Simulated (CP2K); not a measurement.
# GePH3F (SMILES [F][GeH2][PH]): PM6

Aim: the vertical doublet–quartet gap of GePH3F at PM6, from 2 runs. 

Program for the calculation: CP2K 2026.2.

3 further runs of the same task are left out: 1 that didn't finish, 2 set aside as unsound or not needed.

## (1) The structure to begin with

GePH3F has 6 atoms, charge 0, and is taken as a doublet. As SMILES, `[F][GeH2][PH]`. The shape comes from GFN2-xTB, which is rough for such elements, and wasn't checked as a minimum. This is one conformer, not always the lowest.

Bond lengths: F1–Ge2 1.759 Å, Ge2–P3 2.284 Å, Ge2–H4 1.518 Å, Ge2–H5 1.518 Å, P3–H6 1.396 Å. Angles: F1–Ge2–P3 106.6°, F1–Ge2–H4 99.7°, F1–Ge2–H5 99.7°, P3–Ge2–H4 119.4°, P3–Ge2–H5 119.5°, Ge2–P3–H6 91.0°, H4–Ge2–H5 108.0°.

## (2) The energy at PM6

File calc.inp:

```
&GLOBAL
   PROJECT calc
   RUN_TYPE ENERGY
   PRINT_LEVEL MEDIUM
&END GLOBAL

&FORCE_EVAL
   METHOD QS
   &DFT
      MULTIPLICITY 2
      LSD T
      &QS
         METHOD PM6
         EPS_DEFAULT 1.0E-10
         &SE
            &COULOMB
               CUTOFF [angstrom] 50
               RC_RANGE [angstrom] 0
            &END COULOMB
            &EXCHANGE
               CUTOFF [angstrom] 50
               RC_RANGE [angstrom] 0
            &END EXCHANGE
         &END SE
      &END QS
      &POISSON
         PERIODIC NONE
         POISSON_SOLVER ANALYTIC
      &END POISSON
      &SCF
         SCF_GUESS ATOMIC
         EPS_SCF 1.0E-06
         MAX_SCF 80
         ADDED_MOS 4
         &DIAGONALIZATION
            ALGORITHM STANDARD
         &END DIAGONALIZATION
         &MIXING
            METHOD DIRECT_P_MIXING
            ALPHA 0.4
         &END MIXING
      &END SCF
      &PRINT
         &MOMENTS
            PERIODIC F
            REFERENCE COM
            MAX_MOMENT 1
         &END MOMENTS
         &MO ON
            ENERGIES T
            OCCUPATION_NUMBERS T
            NDIGITS 6
            &EACH
               QS_SCF 0
            &END EACH
            ADD_LAST NUMERIC
         &END MO
         &HIRSHFELD OFF
         &END HIRSHFELD
      &END PRINT
   &END DFT
   &SUBSYS
      &CELL
         ABC 14 12.4 13
         PERIODIC NONE
      &END CELL
      &COORD
         F     -1.973760     0.463190     0.074920
         Ge    -0.310710     0.047790    -0.319560
         P      0.826510    -0.039430     1.659720
         H     -0.545020    -1.231340    -1.101890
         H      0.000010     1.154280    -1.310490
         H      2.002970    -0.394490     0.997300
      &END COORD
      &TOPOLOGY
         &CENTER_COORDINATES
         &END CENTER_COORDINATES
      &END TOPOLOGY
   &END SUBSYS
&END FORCE_EVAL
```

Run with:

```console
$ OMP_NUM_THREADS=1 cp2k.psmp -i calc.inp > calc.out 2>&1
```

The log of the run:

```text
CP2K| version string:                                       CP2K version 2026.2
[...]
 GLOBAL| Method name                                                        CP2K
[...]
 GLOBAL| Run type                                                         ENERGY
[...]
                             - Atoms:                                          6
[...]
                             - Spherical basis functions:                     20
[...]
 Number of electrons:                                                         10
[...]
     1 P_Mix/Diag. 0.40E+00    0.0     0.44808898       -23.9585425731 -2.40E+01
[...]
    17 DIIS/Diag.  0.17E-06    0.0     0.00000054       -27.0460525920 -1.63E-11
  *** SCF run converged in    17 steps ***
  Core-core repulsion energy [eV]:                            696.30777042309762
  Core Hamiltonian energy [eV]:                             -1211.11516046748170
  Two-electron integral energy [eV]:                         -442.30625768043598
  Electronic energy [eV]:                                   -1432.26828930769966
  Total energy [eV]:                                         -735.96051888460215
  Atomic reference energy [eV]:                               732.99431912405964
  Heat of formation [kcal/mol]:                               -68.40219687645218
[...]
 SE_DIPOLE| Moment [Debye]         -3.58408927       1.05150743       2.35239330
 SE_DIPOLE| Derivative [a.u.]       0.00000000       0.00000000       0.00000000
 ENERGY| Total FORCE_EVAL ( QS ) energy [hartree]            -27.046052591966220
[...]
```

Run time: 1.5 s. Hardware: 1 thread of Intel Xeon Platinum 8375C at 2.90GHz (Ice Lake), shared host; peak memory 0.19 GiB.

## (3) The quartet, same level

File gas.inp:

```
&GLOBAL
   PROJECT_NAME gas
   RUN_TYPE ENERGY
   PRINT_LEVEL MEDIUM
&END GLOBAL

&FORCE_EVAL
   METHOD QS
   &DFT
      MULTIPLICITY 4
      UKS T
      &QS
         METHOD PM6
         EPS_DEFAULT 1.0E-10
         &SE
            &COULOMB
               CUTOFF [angstrom] 50
               RC_RANGE [angstrom] 0
            &END COULOMB
            &EXCHANGE
               CUTOFF [angstrom] 50
               RC_RANGE [angstrom] 0
            &END EXCHANGE
         &END SE
      &END QS
      &POISSON
         PERIODIC NONE
         POISSON_SOLVER ANALYTIC
      &END POISSON
      &SCF
         SCF_GUESS ATOMIC
         EPS_SCF 1.0E-06
         MAX_SCF 40
         &OT
            MINIMIZER CG
            PRECONDITIONER FULL_SINGLE_INVERSE
         &END OT
         &OUTER_SCF
            EPS_SCF 1.0E-06
            MAX_SCF 8
         &END OUTER_SCF
      &END SCF
      &PRINT
         &MOMENTS
            PERIODIC F
            REFERENCE COM
            MAX_MOMENT 1
         &END MOMENTS
         &MO_CUBES
            NLUMO 5
            NHOMO -1
            WRITE_CUBE F
         &END MO_CUBES
         &HIRSHFELD OFF
         &END HIRSHFELD
      &END PRINT
   &END DFT
   &SUBSYS
      &CELL
         ABC 14 12.4 13
         PERIODIC NONE
      &END CELL
      &COORD
         F     -1.973760     0.463190     0.074920
         Ge    -0.310710     0.047790    -0.319560
         P      0.826510    -0.039430     1.659720
         H     -0.545020    -1.231340    -1.101890
         H      0.000010     1.154280    -1.310490
         H      2.002970    -0.394490     0.997300
      &END COORD
      &TOPOLOGY
         &CENTER_COORDINATES
         &END CENTER_COORDINATES
      &END TOPOLOGY
   &END SUBSYS
&END FORCE_EVAL
```

Run with:

```console
$ OMP_NUM_THREADS=1 cp2k.psmp gas.inp > gas.out
```

The log of the run:

```text
CP2K| version string:                                       CP2K version 2026.2
[...]
 GLOBAL| Method name                                                        CP2K
[...]
 GLOBAL| Run type                                                         ENERGY
[...]
                             - Atoms:                                          6
[...]
                             - Spherical basis functions:                     20
[...]
 Number of electrons:                                                         11
[...]
     1 OT CG       0.80E-01    0.0     0.19602640       -24.4092633892 -2.44E+01
[...]
    16 OT CG       0.32E+00    0.0     0.00000090       -26.8812976383 -1.19E-10
  *** SCF run converged in    16 steps ***
  Core-core repulsion energy [eV]:                            696.30777042309762
  Core Hamiltonian energy [eV]:                             -1203.56915827585567
  Two-electron integral energy [eV]:                         -448.43184148941759
  Electronic energy [eV]:                                   -1427.78507902056458
  Total energy [eV]:                                         -731.47730859746696
  Atomic reference energy [eV]:                               732.99431912405964
  Heat of formation [kcal/mol]:                                34.98309658168815
[...]
 SE_DIPOLE| Moment [Debye]         -4.61799801       0.99020547      -0.97234527
 SE_DIPOLE| Derivative [a.u.]       0.00000000       0.00000000       0.00000000
 *** WARNING in qs_scf_post_se.F:140 :: Printing of MO cube files not ***
 *** implemented for Semi-Empirical method.                           ***
 ENERGY| Total FORCE_EVAL ( QS ) energy [hartree]            -26.881297638275946
[...]
```

It took 3.3 s on 1 thread of Intel Xeon Platinum 8375C at 2.90GHz (Ice Lake), shared host; peak memory 0.18 GiB.

## (4) What came out

At PM6:

| quantity | value |
| --- | --- |
| doublet: total energy | -27.04605 Eh |
| doublet: dipole moment | 4.41 D |
| doublet: HOMO energy (highest over α and β) | -9.50 eV |
| doublet: LUMO energy (lowest over α and β) | -1.18 eV |
| doublet: heat of formation | -68.4 kcal/mol |
| quartet: total energy | -26.88130 Eh |
| quartet: dipole moment | 4.82 D |
| quartet: heat of formation | 35.0 kcal/mol |
| vertical energy of the quartet above the doublet | 4.483 eV |

In words: At this shape the quartet lies 4.48 eV (433 kJ/mol) above the doublet.
